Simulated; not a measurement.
**BaMg2: a trial structure relaxed**

Where does BaMg2 go from the start given, MoSi2 (C11b) type (I4/mmm, No. 139)?

Program: an electronic-structure code. Level of theory: DFT PBE, scalar-relativistic, plane waves, PAW. These are calculated values, not measurements.

## Step 1: The structure to begin with

It takes space group I4/mmm (No. 139, tetragonal). Conventional cell: a = 4.342 Å, b = 4.342 Å, c = 10.651 Å, α = 90.00°, β = 90.00°, γ = 90.00°. Ba (site symmetry 4/mmm) is surrounded by 10 Mg at 3.54 to 3.57 Å. Around Mg (site symmetry 4mm) lie 5 Mg at 3.51 to 3.56 Å and 5 Ba at 3.54 to 3.57 Å.

Structure file:

```
CELL_PARAMETERS angstrom
-2.17089 2.17089 5.32546
2.17089 -2.17089 5.32546
2.17089 2.17089 -5.32546
ATOMIC_POSITIONS crystal
Ba 0.00000 0.00000 0.00000
Mg 0.66500 0.66500 0.00000
Mg 0.33500 0.33500 0.00000
```

## Step 2: Probe: one point at the start

input.yaml reads:

```yaml
crystal:
  lattice:
    - [-2.1708886894, 2.1708886894, 5.3254613161]
    - [2.1708886894, -2.1708886894, 5.3254613161]
    - [2.1708886894, 2.1708886894, -5.3254613161]
  atoms:
    - { symbol: Ba, position: [0.0, 0.0, 0.0] }
    - { symbol: Mg, position: [0.665, 0.665, 0.0] }
    - { symbol: Mg, position: [0.335, 0.335, 0.0] }
basis:
  ecutwfc: 420
kpoints:
  mp_grid: { grid: [6, 6, 6] }
hamiltonian:
  xc: pbe
scf:
  occupations: { method: gaussian, width: 0.1 }
  lower_state_search: "off"
output:
  forces: true
  stress: true
  eigenvalues: true
```

On the command line:

```sh
dft run input.yaml --threads 1 --pin off --max-ram 2560MiB --backend cpu --events-out ev --progress --plain --runs-dir out
```

What it wrote, shortened:

```text
Warning: RAYON_NUM_THREADS=1 ignored (pool sized by the plan → 1); use --threads N
[...]
Pseudopotentials: kind: paw
Pseudopotential: Ba, paw, valence charge 10, recommended cutoff 420 eV (normal), Ba.paw
Pseudopotential: Mg, paw, valence charge 10, recommended cutoff 420 eV (normal), Mg.paw
Functional definition: PBE
[...]
Crystal: 3 atoms, lattice volume = 100.390 Å³
Basis set: ecut = 420 eV, 1945 PW (Γ), FFT grids on a1+a3, a2+a3, a3, exchange–correlation on 60×60×90 points (8 copies of the dense FFT grid, shifted against one another)
Bands: 19, of which v1, the nominal top of the filled ones, is band 15 counted from 1 (14 counted from 0)
Symmetry: 16 space group operations
Space group: I4/mmm (ITA 139), of the structure as read, at distance tolerance 4.6e-5 Å
k-points: 30 of 216
[...]
SCF iter   1: F=—  HF=-9796.932310 eV  |F-HF|=—  |Δ(HF+E_count)|=         —  Δρ=1.18e-3  dr2=2.61e-3  ethr=1.77e-3  ⟨swp⟩=6.5  Hψ=3074  notcnv=0
[...]
SCF iter   7: F=-9796.931450 eV  HF=-9796.931450 eV  |F-HF|=1.63e-8  |Δ(HF+E_count)|=   1.45e-7  Δρ=3.98e-6  dr2=1.31e-8  ethr=3.33e-10  ⟨swp⟩=4.9  Hψ=2504  notcnv=0
[...]
SCF converged after 7 iterations
Free energy (F): -9796.931450 eV
[...]
E sigma→0 (E₀):  -9796.925157 eV
Entropy (-TS):   -0.012586 eV (-4.195 meV/atom)
Fermi energy:    6.416403 eV
[...]
--- Forces (eV/Å), atoms counted from 1 ---
  atom   1  Ba     0.00000000     0.00000000    -0.00000000
  atom   2  Mg     0.00000000     0.00000000     0.41063016
  atom   3  Mg    -0.00000000     0.00000000    -0.41063016
[...]
--- Stress (GPa, compression-positive) ---
        1.247383       0.000000      -0.000000
        0.000000       1.247383      -0.000000
        0.000000       0.000000       1.044983
  P = ⅓ Tr σ = 1.1799 GPa (11.799 kbar)
--- Band table (eV; the first three rows and the last of 30) ---
  k-point 0: bands = ["-69.9516", "-69.9511", "-36.7119", "-36.7119", "-36.7093", "-36.7093", "-36.7045", "-36.7002", "-21.9401", "-7.2846", "-7.0567", "-7.0567", "1.2461", "5.0852", "6.8249", "6.9953", "7.6316", "7.6316", "9.7197"]
[...]
```

It took 3.4 s on 1 thread of Intel Xeon at 2.80GHz (Skylake/Cascade Lake), shared host; peak memory 0.42 GiB.

From the probe: pressure 1.2 GPa, largest force 0.41 eV/Å, gap on this mesh none (metal). With stress or forces this large, a rough relaxation on a coarse mesh goes ahead of the careful one.

## Step 3: A loose first relaxation

Changes to input.yaml since step 2:

```diff
@@ -22 +22,6 @@
   eigenvalues: true
+relax:
+  adjacent_minimum: "off"
+  f_tol: 0.04
+  max_steps: 70
+  cell: { stress_tol: 0.4 }
```

On the command line:

```sh
dft run input.yaml --threads 1 --pin off --max-ram 2560MiB --backend cpu --events-out ev --progress --plain --runs-dir out
```

What it wrote:

```text
Warning: RAYON_NUM_THREADS=1 ignored (pool sized by the plan → 1); use --threads N
basis.fft_grid_basis auto: the FFT boxes are laid along the combinations [[1, 0, 1], [0, 1, 1], [0, 0, 1]] of the cell's own vectors, 4.342, 4.342 and 6.147 Å long. The dense box has 30×30×45 points. Along the cell's own vectors, as sized, it would have 45×45×45, 2.25 times as many. Of the 16 symmetry operations that the crystal satisfies within crystal.symmetry.tolerance (time reversal apart; of a slab, those that keep its plane) the dense box along the cell's own vectors carries 16, and the one as laid loses 12 of those. basis.fft_grid_basis: typed keeps the cell's own vectors: state it where this run's energies or levels are differenced outside the engine with another run's, or held beside a run that keeps those vectors.
Engine: dft, x86_64-unknown-linux-gnu
Pseudopotentials: kind: paw
Pseudopotential: Ba, paw, valence charge 10, recommended cutoff 420 eV (normal), Ba.paw
Pseudopotential: Mg, paw, valence charge 10, recommended cutoff 420 eV (normal), Mg.paw
Functional definition: PBE
  parameter kappa = 0.804
  parameter beta = 0.06672455060314922
  exchange = pbe_x(kappa = kappa, mu = beta*pi^2/3)
  correlation = pbe_c(beta = beta)
Crystal: 3 atoms, lattice volume = 100.390 Å³
Basis set: ecut = 420 eV, 1945 PW (Γ), FFT grids on a1+a3, a2+a3, a3, exchange–correlation on 60×60×90 points (8 copies of the dense FFT grid, shifted against one another)
Bands: 19, of which v1, the nominal top of the filled ones, is band 15 counted from 1 (14 counted from 0)
Symmetry: 16 space group operations
Space group: I4/mmm (ITA 139), of the structure as read, at distance tolerance 4.6e-5 Å
k-points: 30 of 216
Non-local potential: Ba, projectors of the file, l = 0: 3, l = 1: 2, l = 2: 2, l = 3: 2
Non-local potential: Mg, projectors of the file, l = 0: 3, l = 1: 2, l = 2: 1
PAW form: soft (Blöchl's): semilocal exchange-correlation on the pseudo side does not see the compensation charge
PAW one-centre angular grid: Ba, 194 points (default); XC on 64 Gauss nodes
PAW one-centre angular grid: Mg, 110 points (default); XC on 64 Gauss nodes
Initial density: superposition of atomic densities (neutral atoms: chi_scale 0, normalization atom), corrected by the library's trained network
Initial wavefunctions: pseudopotential atomic-orbital guess
Functional: x = pbe(κ = 0.804, μ = 0.2195149727645171), c = pbe(β = 0.06672455060314922)
SCF iter   1: F=—  HF=-9796.932310 eV  |F-HF|=—  |Δ(HF+E_count)|=         —  Δρ=1.18e-3  dr2=2.61e-3  ethr=1.77e-3  ⟨swp⟩=6.5  Hψ=3074  notcnv=0
preconditioner: auto → Kerker (q_TF=auto, 2.231 Å⁻¹)  [metal: Δε(μ)=0.021 eV  Ē_g=3.317 eV  σ=0.100 eV  W_gap=0.12  n_scr=14 (ndim 8)  ℏωp=9.1 eV  f_vac=0.000  D(μ)=2.53/eV (n_scr^D=14)]
SCF iter   2: F=—  HF=-9796.931656 eV  |F-HF|=—  |Δ(HF+E_count)|=   6.55e-4  Δρ=8.05e-4  dr2=1.46e-3  ethr=8.71e-6  ⟨swp⟩=1.9  Hψ=1101  notcnv=0
SCF iter   3: F=—  HF=-9796.931541 eV  |F-HF|=—  |Δ(HF+E_count)|=   1.15e-4  Δρ=3.84e-4  dr2=1.19e-4  ethr=4.86e-6  ⟨swp⟩=2.4  Hψ=1033  notcnv=0
SCF iter   4: F=—  HF=-9796.931475 eV  |F-HF|=—  |Δ(HF+E_count)|=   6.58e-5  Δρ=1.63e-4  dr2=1.47e-5  ethr=3.97e-7  ⟨swp⟩=2.0  Hψ=885  notcnv=0
SCF iter   5: F=—  HF=-9796.931452 eV  |F-HF|=—  |Δ(HF+E_count)|=   2.33e-5  Δρ=5.78e-5  dr2=2.09e-6  ethr=4.91e-8  ⟨swp⟩=2.0  Hψ=1024  notcnv=0
SCF iter   6: F=—  HF=-9796.931450 eV  |F-HF|=—  |Δ(HF+E_count)|=   1.80e-6  Δρ=1.63e-5  dr2=2.00e-7  ethr=6.98e-9  ⟨swp⟩=2.0  Hψ=1023  notcnv=0
SCF iter   7: F=-9796.931450 eV  HF=-9796.931450 eV  |F-HF|=1.63e-8  |Δ(HF+E_count)|=   1.45e-7  Δρ=3.98e-6  dr2=1.31e-8  ethr=3.33e-10  ⟨swp⟩=4.9  Hψ=2504  notcnv=0
SCF 1 converged in 7 iterations: F = -9796.931450 eV  dr2 = 1.31e-8
relax step   1: F+E_penalty+E_count = -9796.93144980 eV  Δ(F+E_penalty+E_count) = +0.000e0 eV  max|allowed force component| = 4.106e-1 eV/Å  Δτ_max = 0.0000 Å  P = +1.180 GPa  Ω = 100.390 Å³  (7 SCF iters, dr2 threshold 1.00e-7 eV, accepted)
Crystal: 3 atoms, lattice volume = 103.577 Å³
Basis set: ecut = 420 eV, 2065 PW (Γ), FFT grids on a1+a3, a2+a3, a3, exchange–correlation on 60×60×90 points (8 copies of the dense FFT grid, shifted against one another)
Initial density: handed on by an earlier stage of this run
Initial wavefunctions: those handed on with the density
iter 1 solved again at ethr=2.45e-5 eV; its pass at ethr=3.10e-3 eV (dr2=7.34e-3 eV) is discarded
SCF iter   1: F=—  HF=-9796.994623 eV  |F-HF|=—  |Δ(HF+E_count)|=         —  Δρ=2.01e-3  dr2=7.42e-3  ethr=2.45e-5  ⟨swp⟩=2.0  Hψ=3907  notcnv=0
preconditioner: auto → Kerker (q_TF=auto, 2.219 Å⁻¹)  [metal: Δε(μ)=0.004 eV  Ē_g=3.302 eV  σ=0.100 eV  W_gap=0.02  n_scr=14 (ndim 8)  ℏωp=8.9 eV  f_vac=0.000  D(μ)=2.37/eV (n_scr^D=14)]
SCF iter   2: F=—  HF=-9796.993593 eV  |F-HF|=—  |Δ(HF+E_count)|=   1.03e-3  Δρ=1.28e-3  dr2=3.79e-3  ethr=2.45e-5  ⟨swp⟩=1.0  Hψ=570  notcnv=0
SCF iter   3: F=—  HF=-9796.992623 eV  |F-HF|=—  |Δ(HF+E_count)|=   9.70e-4  Δρ=2.49e-4  dr2=7.78e-5  ethr=1.26e-5  ⟨swp⟩=2.0  Hψ=677  notcnv=0
SCF iter   4: F=—  HF=-9796.992609 eV  |F-HF|=—  |Δ(HF+E_count)|=   1.40e-5  Δρ=5.70e-5  dr2=3.62e-6  ethr=2.59e-7  ⟨swp⟩=2.2  Hψ=991  notcnv=0
SCF iter   5: F=—  HF=-9796.992608 eV  |F-HF|=—  |Δ(HF+E_count)|=   6.60e-7  Δρ=1.71e-5  dr2=4.30e-7  ethr=1.00e-9  ⟨swp⟩=7.4  Hψ=3339  notcnv=0
SCF iter   6: F=-9796.992608 eV  HF=-9796.992608 eV  |F-HF|=4.85e-9  |Δ(HF+E_count)|=   4.29e-8  Δρ=4.78e-6  dr2=2.57e-8  ethr=1.00e-9  ⟨swp⟩=5.0  Hψ=2428  notcnv=0
SCF 2 converged in 6 iterations: F = -9796.992608 eV  dr2 = 2.57e-8
relax step   2: F+E_penalty+E_count = -9796.99260804 eV  Δ(F+E_penalty+E_count) = -6.116e-2 eV  max|allowed force component| = 1.461e-1 eV/Å  Δτ_max = 0.0845 Å  P = +0.383 GPa  Ω = 103.577 Å³  energy of the carried Pulay correction = -4.045e-5 eV  (6 SCF iters, dr2 threshold 3.00e-7 eV, accepted)
Crystal: 3 atoms, lattice volume = 105.180 Å³
Basis set: ecut = 420 eV, 2091 PW (Γ), FFT grids on a1+a3, a2+a3, a3, exchange–correlation on 60×60×90 points (8 copies of the dense FFT grid, shifted against one another)
iter 1 solved again at ethr=1.31e-5 eV; its pass at ethr=3.10e-3 eV (dr2=3.92e-3 eV) is discarded
SCF iter   1: F=—  HF=-9797.028763 eV  |F-HF|=—  |Δ(HF+E_count)|=         —  Δρ=1.81e-3  dr2=4.11e-3  ethr=1.31e-5  ⟨swp⟩=2.1  Hψ=4122  notcnv=0
preconditioner: auto → Kerker (q_TF=auto, 2.214 Å⁻¹)  [metal: Δε(μ)=0.024 eV  Ē_g=3.285 eV  σ=0.100 eV  W_gap=0.13  n_scr=14 (ndim 8)  ℏωp=8.9 eV  f_vac=0.000  D(μ)=2.58/eV (n_scr^D=14)]
SCF iter   2: F=—  HF=-9797.028198 eV  |F-HF|=—  |Δ(HF+E_count)|=   5.65e-4  Δρ=1.12e-3  dr2=1.93e-3  ethr=1.31e-5  ⟨swp⟩=1.0  Hψ=570  notcnv=0
SCF iter   3: F=—  HF=-9797.027760 eV  |F-HF|=—  |Δ(HF+E_count)|=   4.38e-4  Δρ=2.33e-4  dr2=4.26e-5  ethr=6.42e-6  ⟨swp⟩=2.0  Hψ=961  notcnv=0
SCF iter   4: F=—  HF=-9797.027784 eV  |F-HF|=—  |Δ(HF+E_count)|=   2.39e-5  Δρ=4.70e-5  dr2=2.67e-6  ethr=1.42e-7  ⟨swp⟩=2.6  Hψ=958  notcnv=0
SCF iter   5: F=—  HF=-9797.027783 eV  |F-HF|=—  |Δ(HF+E_count)|=   6.06e-7  Δρ=1.55e-5  dr2=3.21e-7  ethr=1.00e-9  ⟨swp⟩=8.0  Hψ=3470  notcnv=0
SCF iter   6: F=-9797.027783 eV  HF=-9797.027783 eV  |F-HF|=4.88e-9  |Δ(HF+E_count)|=   4.39e-8  Δρ=3.74e-6  dr2=2.45e-8  ethr=1.00e-9  ⟨swp⟩=5.8  Hψ=2637  notcnv=0
SCF 3 converged in 6 iterations: F = -9797.027783 eV  dr2 = 2.45e-8
relax step   3: F+E_penalty+E_count = -9797.02778325 eV  Δ(F+E_penalty+E_count) = -3.518e-2 eV  max|allowed force component| = 3.332e-2 eV/Å  Δτ_max = 0.0785 Å  P = +0.113 GPa  Ω = 105.180 Å³  energy of the carried Pulay correction = -6.033e-5 eV  (6 SCF iters, dr2 threshold 3.00e-7 eV, accepted)
[... 11 lines left out ...]
relax step   4: F+E_penalty+E_count = -9797.07721652 eV  Δ(F+E_penalty+E_count) = -4.943e-2 eV  max|allowed force component| = 4.528e-2 eV/Å  Δτ_max = 0.0967 Å  P = +0.031 GPa  Ω = 106.273 Å³  energy of the carried Pulay correction = -7.370e-5 eV  (6 SCF iters, dr2 threshold 3.00e-7 eV, accepted)
[... 11 lines left out ...]
relax step   5: F+E_penalty+E_count = -9797.12612366 eV  Δ(F+E_penalty+E_count) = -4.891e-2 eV  max|allowed force component| = 6.900e-2 eV/Å  Δτ_max = 0.0535 Å  P = -0.062 GPa  Ω = 106.791 Å³  energy of the carried Pulay correction = -7.999e-5 eV  (6 SCF iters, dr2 threshold 3.00e-7 eV, accepted)
[... 11 lines left out ...]
relax step   6: F+E_penalty+E_count = -9797.16920969 eV  Δ(F+E_penalty+E_count) = -4.309e-2 eV  max|allowed force component| = 9.123e-3 eV/Å  Δτ_max = 0.0208 Å  P = +0.398 GPa  Ω = 103.378 Å³  energy of the carried Pulay correction = -3.796e-5 eV  (6 SCF iters, dr2 threshold 3.00e-7 eV, accepted)
[... 11 lines left out ...]
relax step   7: F+E_penalty+E_count = -9797.16396416 eV  Δ(F+E_penalty+E_count) = +5.246e-3 eV  max|allowed force component| = 9.693e-2 eV/Å  Δτ_max = 0.0426 Å  P = -0.426 GPa  Ω = 106.713 Å³  energy of the carried Pulay correction = -7.905e-5 eV  (6 SCF iters, dr2 threshold 3.00e-7 eV, rejected (line search))
[... 11 lines left out ...]
relax step   8: F+E_penalty+E_count = -9797.17374109 eV  Δ(F+E_penalty+E_count) = -4.531e-3 eV  max|allowed force component| = 2.146e-2 eV/Å  Δτ_max = 0.0033 Å  P = -0.027 GPa  Ω = 105.024 Å³  energy of the carried Pulay correction = -5.840e-5 eV  (7 SCF iters, accepted)
Basis set: ecut = 420 eV, 2041 PW (Γ), FFT grids on a1+a3, a2+a3, a3, exchange–correlation on 60×60×96 points (8 copies of the dense FFT grid, shifted against one another)
Initial wavefunctions: pseudopotential atomic-orbital guess (no wavefunctions were taken with the density)
iter 1 solved again at ethr=3.22e-7 eV; its pass at ethr=3.10e-3 eV (dr2=9.66e-5 eV) is discarded
SCF iter   1: F=—  HF=-9797.179488 eV  |F-HF|=—  |Δ(HF+E_count)|=         —  Δρ=2.80e-4  dr2=1.12e-5  ethr=3.22e-7  ⟨swp⟩=2.9  Hψ=4567  notcnv=0
preconditioner: auto → Kerker (q_TF=auto, 2.214 Å⁻¹)  [metal: Δε(μ)=0.039 eV  Ē_g=3.413 eV  σ=0.100 eV  W_gap=0.22  n_scr=24 (ndim 8)  ℏωp=8.9 eV  f_vac=0.000  D(μ)=2.58/eV (n_scr^D=12)]
SCF iter   2: F=—  HF=-9797.179560 eV  |F-HF|=—  |Δ(HF+E_count)|=   7.21e-5  Δρ=1.46e-4  dr2=3.07e-6  ethr=3.73e-8  ⟨swp⟩=2.0  Hψ=851  notcnv=0
SCF iter   3: F=—  HF=-9797.179588 eV  |F-HF|=—  |Δ(HF+E_count)|=   2.85e-5  Δρ=2.09e-5  dr2=8.49e-8  ethr=1.02e-8  ⟨swp⟩=2.0  Hψ=956  notcnv=0
SCF iter   4: F=-9797.179589 eV  HF=-9797.179589 eV  |F-HF|=5.23e-9  |Δ(HF+E_count)|=   3.70e-7  Δρ=1.71e-6  dr2=1.18e-9  ethr=6.40e-12  ⟨swp⟩=5.1  Hψ=3009  notcnv=0
SCF 9 converged in 4 iterations: F = -9797.179589 eV  dr2 = 1.18e-9
relax step   9: F+E_penalty+E_count = -9797.17958854 eV  Δ(F+E_penalty+E_count) = -5.847e-3 eV  max|allowed force component| = 2.139e-2 eV/Å  Δτ_max = 0.0000 Å  P = +0.069 GPa  Ω = 105.024 Å³  stress off target by 2.76e-1 GPa  SCF on the basis re-selected at this cell (its energy is not comparable with the rows above)  (4 SCF iters)
basis re-selected at this cell: Δ(F+E_penalty+E_count) = -5.847e-3 eV, ΔP = +0.096 GPa vs the last step (what re-selecting the basis moved, of the pressure what is left beyond the Pulay correction that the steps carried, after the strain that the cell walked since its last selection, with what the two solves' SCF thresholds leave and, on support functions, any second-order correction that the steps lacked; it is no measure of the basis error at this ecutwfc). The dense FFT grid was sized anew with the basis: this SCF ran on 30×30×48 points, the steps before it on 30×30×45, so part of this shift can come from that change (see relax.cell in the input reference). This SCF's stress stands 2.76e-1 GPa from its target on what of the cell is left free (relax.cell.stress_tol is 4.00e-1 GPa) and its largest allowed force component is 2.14e-2 eV/Å (relax.f_tol is 4.00e-2 eV/Å): within both
SCF converged after 4 iterations
Free energy (F): -9797.179589 eV
Harris-Foulkes:  -9797.179589 eV  (|F-HF|=5.23e-9)
Internal energy: -9797.166675 eV  (E = F + TS)
E sigma→0 (E₀):  -9797.173132 eV
Entropy (-TS):   -0.012914 eV (-4.305 meV/atom)
Fermi energy:    5.980405 eV
--- Per-component energies (eV) ---
  E_band       = -791.728118
  E_kinetic    = 316.073136
  E_local      = -3853.943471  (includes V_loc(G=0)·N_el)
  E_nonlocal   = 249.153680
  E_hartree    = 1398.725466
  E_xc         = -223.239110
  E_vxc        = -206.774187  (∫ρ·V_xc dr)
  E_paw        = -5811.541138  (= ΣΔE_a)
  E_vpaw       = -93.688806  (= ΣTr[D̂ρ^β])
  E_aug_tail   = -0.000008  (compensation charges beyond the density's cutoff)
  E_ewald      = -1872.395230
  E_smearing   = -0.012914  (= −TS)
  E_closure    = -0.000000  (closes the sum)
  Σ components = -9797.179589   (vs F -9797.179589, Δ=0.00e0)
--- Forces (eV/Å), atoms counted from 1 ---
  atom   1  Ba     0.00000000    -0.00000000     0.00000000
  atom   2  Mg    -0.00000000     0.00000000     0.02138574
  atom   3  Mg     0.00000000    -0.00000000    -0.02138574
  max |Σ_I F_I| component: 6.94e-18 eV/Å
--- Stress (GPa, compression-positive) ---
       -0.035006       0.000000       0.000000
        0.000000      -0.035006      -0.000000
        0.000000       0.000000       0.275939
  P = ⅓ Tr σ = 0.0686 GPa (0.686 kbar)
--- Band table (eV; the first three rows and the last of 30) ---
  k-point 0: bands = ["-70.1874", "-70.1854", "-36.9481", "-36.9453", "-36.9453", "-36.9442", "-36.9334", "-36.9334", "-22.5766", "-7.8160", "-7.5320", "-7.5320", "0.6995", "4.7331", "5.2726", "6.5191", "8.0928", "8.0928", "9.6244"]
  k-point 1: bands = ["-70.1872", "-70.1857", "-36.9485", "-36.9468", "-36.9459", "-36.9401", "-36.9361", "-36.9333", "-22.5539", "-7.7747", "-7.6863", "-7.6667", "1.2577", "5.1584", "5.4598", "6.4848", "7.0565", "7.4956", "8.7249"]
  k-point 2: bands = ["-70.1867", "-70.1862", "-36.9487", "-36.9470", "-36.9465", "-36.9419", "-36.9349", "-36.9329", "-22.5087", "-7.9392", "-7.9209", "-7.6952", "2.7646", "5.1362", "5.2729", "5.5131", "6.7091", "8.0357", "8.1317"]
  k-point 29: bands = ["-70.1874", "-70.1855", "-36.9481", "-36.9453", "-36.9453", "-36.9442", "-36.9334", "-36.9334", "-22.5765", "-7.8315", "-7.5323", "-7.5323", "1.3164", "3.0013", "6.4095", "6.5667", "8.8581", "9.0863", "9.0863"]
--- Relaxed structure (8 steps of the walk, 7 accepted, 1 SCFs on fresh bases) ---
  F+E_penalty+E_count = -9797.17958854 eV   max|allowed force component| = 2.139e-2 eV/Å   (the final SCF, on the basis selected at the relaxed cell)
  cell:  # Å, volume = 105.0237 Å³
    - [-2.025015339871977, 2.025015339871977, 6.40280923679137]
    - [2.025015339871977, -2.025015339871977, 6.40280923679137]
    - [2.025015339871977, 2.025015339871977, -6.40280923679137]
  atoms:
    - { symbol: Ba, position: [-8.686438591312868e-19, -8.686438591312868e-19, -3.6503019657509455e-35] }
    - { symbol: Mg, position: [0.6960408035949518, 0.6960408035949518, 2.402394035568655e-35] }
    - { symbol: Mg, position: [0.3039591964050485, 0.3039591964050485, 1.6789242257250443e-35] }
```

It took 27 s on 1 thread of Intel Xeon at 2.80GHz (Skylake/Cascade Lake), shared host; peak memory 0.44 GiB.

The steps of the relaxation:

| step | energy from step 1 (eV/cell) | largest force component (eV/Å) | pressure (GPa) | volume (Å³) |
| --- | --- | --- | --- | --- |
| 1 | 0.0000 | 0.4106 | 1.18 | 100.39 |
| 2 | -0.0612 | 0.1461 | 0.38 | 103.58 |
| 3 | -0.0963 | 0.0333 | 0.11 | 105.18 |
| 4 | -0.1458 | 0.0453 | 0.03 | 106.27 |
| 5 | -0.1947 | 0.0690 | -0.06 | 106.79 |
| 6 | -0.2378 | 0.0091 | 0.40 | 103.38 |
| 7 | -0.2325 | 0.0969 | -0.43 | 106.71 |
| 8 | -0.2423 | 0.0215 | -0.03 | 105.02 |
| 9 | -0.2481 | 0.0214 | 0.07 | 105.02 |

Step 1 is the start. Step 9 repeats the geometry before it on a plane-wave basis chosen anew for that cell, so its energy need not be comparable with the rows above. Step 7 was tried and not accepted.

Lengths and angles in the start's conventional setting:

|  | before | after | change |
| --- | --- | --- | --- |
| a (Å) | 4.342 | 4.050 | -6.7 % |
| b (Å) | 4.342 | 4.050 | -6.7 % |
| c (Å) | 10.651 | 12.806 | +20.2 % |
| volume (Å³/atom) | 33.46 | 35.01 | +4.6 % |
| shortest distance (Å) | 3.515 | 3.180 | -9.5 % |
| space group (0.01 Å) | I4/mmm | I4/mmm | same |

The run keeps the 16 symmetry operations of the start, so it could not have lowered the symmetry.

(Part 1 of 2 ends here.)
